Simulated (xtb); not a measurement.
# C2H7FSSi (SMILES FCC[SiH2]S): GFN0-xTB, part 2 of 2

xtb 6.7.1. The steps go on from the part before.

### Step 3. The distorted shape, same level

The input, start.xyz:

```xyz
12

F     -0.86388700     2.16167700     0.61333200
C     -0.13811700     1.40678700     1.50656200
C     -0.30376700    -0.06955300     1.20627200
Si     0.09493300    -0.45131300    -0.61064800
S     -0.03877700    -2.59568300    -0.76006800
H     -0.50329700     1.67258700     2.50395200
H      0.90356300     1.72428700     1.39872200
H      0.34544300    -0.63089300     1.87813200
H     -1.32935700    -0.36797300     1.42969200
H      1.46727300    -0.06728300    -0.93849800
H     -0.87355700     0.12779700    -1.53184800
H      0.32251000    -2.68464000    -2.43760000
```

Launch:

```bash
xtb start.xyz --gfn 0 --grad --parallel 1 | tee out.txt
```

What it wrote:

```text
* xtb version 6.7.1
   ID    Z sym.   atoms
    1    9 F      1
    2    6 C      2, 3
    3   14 Si     4
    4   16 S      5
    5    1 H      6-12

           -------------------------------------------------
          |                Calculation Setup                |
           -------------------------------------------------

          program call               : xtb start.xyz --gfn 0 --grad --parallel 1
          coordinate file            : start.xyz
          omp threads                :                     1

           -------------------------------------------------
          |                 G F N 0 - x T B                 |
           -------------------------------------------------

      * Hamiltonian:
        H0-scaling (s, p, d)           2.000000    2.486800    2.270000
        zeta-weighting                 1.000000
      * Dispersion:
        s8                             2.850000
        a1                             0.800000
        a2                             4.600000
        s9                             0.000000
      * Repulsion:
        kExp                           1.500000
        rExp                           1.000000
      * Coulomb:
        alpha                          0.000000
        third order                    atomic
        anisotropic                    false
      * Polar bond correction:
        rad-shift                      0.053700
        strength                      -0.012900
        en-exp                         3.484700
        en-scale                       0.509700

          ...................................................
          :                      SETUP                      :
          :.................................................:
          :  # basis functions                  46          :
          :  # atomic orbitals                  44          :
          :  # shells                           26          :
          :  # electrons                        32          :
          :  electronic temp.          300.0000000     K    :
          :  accuracy                    1.0000000          :
          :  -> integral cutoff          0.2500000E+02      :
          :  -> integral neglect         0.1000000E-07      :
          ...................................................
  Checking positiv definite overlap ...  done.

         #    Occupation            Energy/Eh            Energy/eV
      -------------------------------------------------------------
         1        2.0000           -0.8145501             -22.1650
       ...           ...                  ...                  ...
        10        2.0000           -0.4773942             -12.9906
        11        2.0000           -0.4756746             -12.9438
        12        2.0000           -0.4452253             -12.1152
        13        2.0000           -0.4382029             -11.9241
        14        2.0000           -0.4322396             -11.7618
        15        2.0000           -0.4267278             -11.6119
        16        2.0000           -0.4208350             -11.4515 (HOMO)
        17                         -0.2816963              -7.6653 (LUMO)
        18                         -0.2291049              -6.2343
        19                         -0.2098514              -5.7103
        20                         -0.2044756              -5.5641
        21                         -0.1443010              -3.9266
       ...                                ...                  ...
        44                          0.9017765              24.5386
      -------------------------------------------------------------
                  HL-Gap            0.1391387 Eh            3.7862 eV
             Fermi-level            0.0000000 Eh            0.0000 eV

 EHT (total)                   0 d,  0 h,  0 min,  0.003 sec
 EHT setup                      ...        0 min,  0.000 sec (  1.809%)
 Coordination number            ...        0 min,  0.000 sec (  0.956%)
 EEQ model density              ...        0 min,  0.000 sec (  1.159%)
 D4 Dispersion                  ...        0 min,  0.000 sec (  4.529%)
 Integral evaluation            ...        0 min,  0.001 sec ( 28.274%)
 Cholesky factorization         ...        0 min,  0.000 sec (  2.570%)
 Zeroth order Hamiltonian       ...        0 min,  0.000 sec ( 15.917%)
 Gradient calculation           ...        0 min,  0.001 sec ( 42.547%)

         :::::::::::::::::::::::::::::::::::::::::::::::::::::
         ::                     SUMMARY                     ::
         :::::::::::::::::::::::::::::::::::::::::::::::::::::
         :: total energy             -17.084437286338 Eh    ::
         :: gradient norm              0.076126515452 Eh/a0 ::
         :: HOMO-LUMO gap              3.786157447360 eV    ::
         ::.................................................::
         :: H0 energy                -17.139076634677 Eh    ::
         :: repulsion energy           0.143773345671 Eh    ::
         :: electrostat energy        -0.073099569531 Eh    ::
         :: -> Gsolv                   0.000000000000 Eh    ::
         ::    -> Gsasa                0.000000000000 Eh    ::
         ::    -> Gshift               0.000000000000 Eh    ::
         :: dispersion energy         -0.003194854646 Eh    ::
         :: short-range corr.         -0.012839573155 Eh    ::
         :: add. restraining           0.000000000000 Eh    ::
         :: total charge               0.000000000000 e     ::
         :::::::::::::::::::::::::::::::::::::::::::::::::::::

           -------------------------------------------------
          |                Property Printout                |
           -------------------------------------------------

    * Orbital Energies and Occupations

         #    Occupation            Energy/Eh            Energy/eV
      -------------------------------------------------------------
         1        2.0000           -0.8145501             -22.1650
       ...           ...                  ...                  ...
         4        2.0000           -0.6001190             -16.3301
         5        2.0000           -0.5823413             -15.8463
         6        2.0000           -0.5459536             -14.8562
         7        2.0000           -0.5261559             -14.3174
         8        2.0000           -0.5088665             -13.8470
         9        2.0000           -0.5030194             -13.6879
        10        2.0000           -0.4773942             -12.9906
        11        2.0000           -0.4756746             -12.9438
        12        2.0000           -0.4452253             -12.1152
        13        2.0000           -0.4382029             -11.9241
        14        2.0000           -0.4322396             -11.7618
        15        2.0000           -0.4267278             -11.6119
        16        2.0000           -0.4208350             -11.4515 (HOMO)
        17                         -0.2816963              -7.6653 (LUMO)
        18                         -0.2291049              -6.2343
        19                         -0.2098514              -5.7103
        20                         -0.2044756              -5.5641
        21                         -0.1443010              -3.9266
        22                         -0.1264596              -3.4411
        23                         -0.1070471              -2.9129
        24                         -0.1037883              -2.8242
        25                         -0.0976824              -2.6581
        26                         -0.0804231              -2.1884
        27                         -0.0728460              -1.9822
       ...                                ...                  ...
        44                          0.9017765              24.5386
      -------------------------------------------------------------
                  HL-Gap            0.1391387 Eh            3.7862 eV
             Fermi-level            0.0000000 Eh            0.0000 eV

     #   Z          covCN         q      C6AA      α(0)
     1   9          0.784    -0.246    11.775     3.953
     2   6          3.629     0.142    20.819     6.641
     3   6          3.701    -0.471    35.068     8.566
     4  14          3.611     0.514   137.518    21.728
     5  16          1.483    -0.208   147.351    20.484
     6   1          0.924     0.047     2.359     2.402
     7   1          0.924     0.040     2.446     2.446
     8   1          0.925     0.138     1.477     1.901
     9   1          0.924     0.156     1.349     1.816
    10   1          0.919    -0.089     5.208     3.569
    11   1          0.920    -0.075     4.776     3.418
    12   1          0.609     0.053     2.714     2.682

 Mol. C6AA /au·bohr⁶  :       2401.409250
 Mol. C8AA /au·bohr⁸  :      85827.211523
 Mol. α(0) /au        :         79.605541

Wiberg/Mayer (AO) data.
largest (>0.10) Wiberg bond orders for each atom

 ---------------------------------------------------------------------------
     #   Z sym  total        # sym  WBO       # sym  WBO       # sym  WBO
 ---------------------------------------------------------------------------
     1   9      1.004 --     2      0.893
     2   6      3.866 --     3      1.012     6      0.973     7      0.971
                             1      0.893
     3   6      3.912 --     2      1.012     8      0.950     9      0.950
                             4      0.942
     4  14      3.983 --     5      1.084     3      0.942    11      0.887
                            10      0.886
     5  16      2.046 --     4      1.084    12      0.908
     6   1      1.008 --     2      0.973
     7   1      1.007 --     2      0.971
     8   1      0.982 --     3      0.950
     9   1      0.987 --     3      0.950
    10   1      0.921 --     4      0.886
    11   1      0.924 --     4      0.887
    12   1      0.979 --     5      0.908
 ---------------------------------------------------------------------------

Topologies differ in total number of bonds
Writing topology from bond orders to xtbtopo.mol

 dipole moment from electron density (au)
     X       Y       Z
   0.4213   0.2134   0.8014  total (Debye):    2.364

           -------------------------------------------------
          | TOTAL ENERGY              -17.084437286338 Eh   |
          | GRADIENT NORM               0.076126515452 Eh/α |
          | HOMO-LUMO GAP               3.786157447360 eV   |
           -------------------------------------------------

------------------------------------------------------------------------
------------------------------------------------------------------------
 total:
 * wall-time:     0 d,  0 h,  0 min,  0.010 sec
 *  cpu-time:     0 d,  0 h,  0 min,  0.010 sec
 * ratio c/w:     1.000 speedup
 SCF:
 * wall-time:     0 d,  0 h,  0 min,  0.003 sec
 *  cpu-time:     0 d,  0 h,  0 min,  0.003 sec
 * ratio c/w:     0.999 speedup
```

Standard error:

```text
normal termination of xtb
```

Wall time 0.022 s (1 thread of Arm Neoverse V2, shared host).

### Step 4. What came out

What follows sums up all 2 parts.

Level: GFN0-xTB.

```
                                                          quantity         value
                                         first shape: total energy  -17.11221 Eh
                                        first shape: dipole moment        1.58 D
                                          first shape: HOMO energy     -11.45 eV
                                          first shape: LUMO energy      -6.39 eV
                                        first shape: HOMO–LUMO gap       5.06 eV
                                    first shape: dispersion energy  -8.37 kJ/mol
                             first shape: largest force on an atom    1.058 eV/Å
                       first shape: mean polarisability (D4 model)    79.3 bohr³
                                     distorted shape: total energy  -17.08444 Eh
                                    distorted shape: dipole moment        2.36 D
                                      distorted shape: HOMO energy     -11.45 eV
                                      distorted shape: LUMO energy      -7.67 eV
                                    distorted shape: HOMO–LUMO gap       3.79 eV
                                distorted shape: dispersion energy  -8.39 kJ/mol
                         distorted shape: largest force on an atom    2.552 eV/Å
                   distorted shape: mean polarisability (D4 model)    79.6 bohr³
energy change with the S5–H12 bond stretched from 1.322 to 1.718 Å      0.756 eV
```

With the S5–H12 bond stretched from 1.322 to 1.718 Å the energy rises by 0.76 eV (72.9 kJ/mol). The first shape isn't relaxed at this level, so the change isn't measured from a minimum. The largest force (first shape) is 1.06 eV/Å: the shape isn't a stationary point for this species at this level.
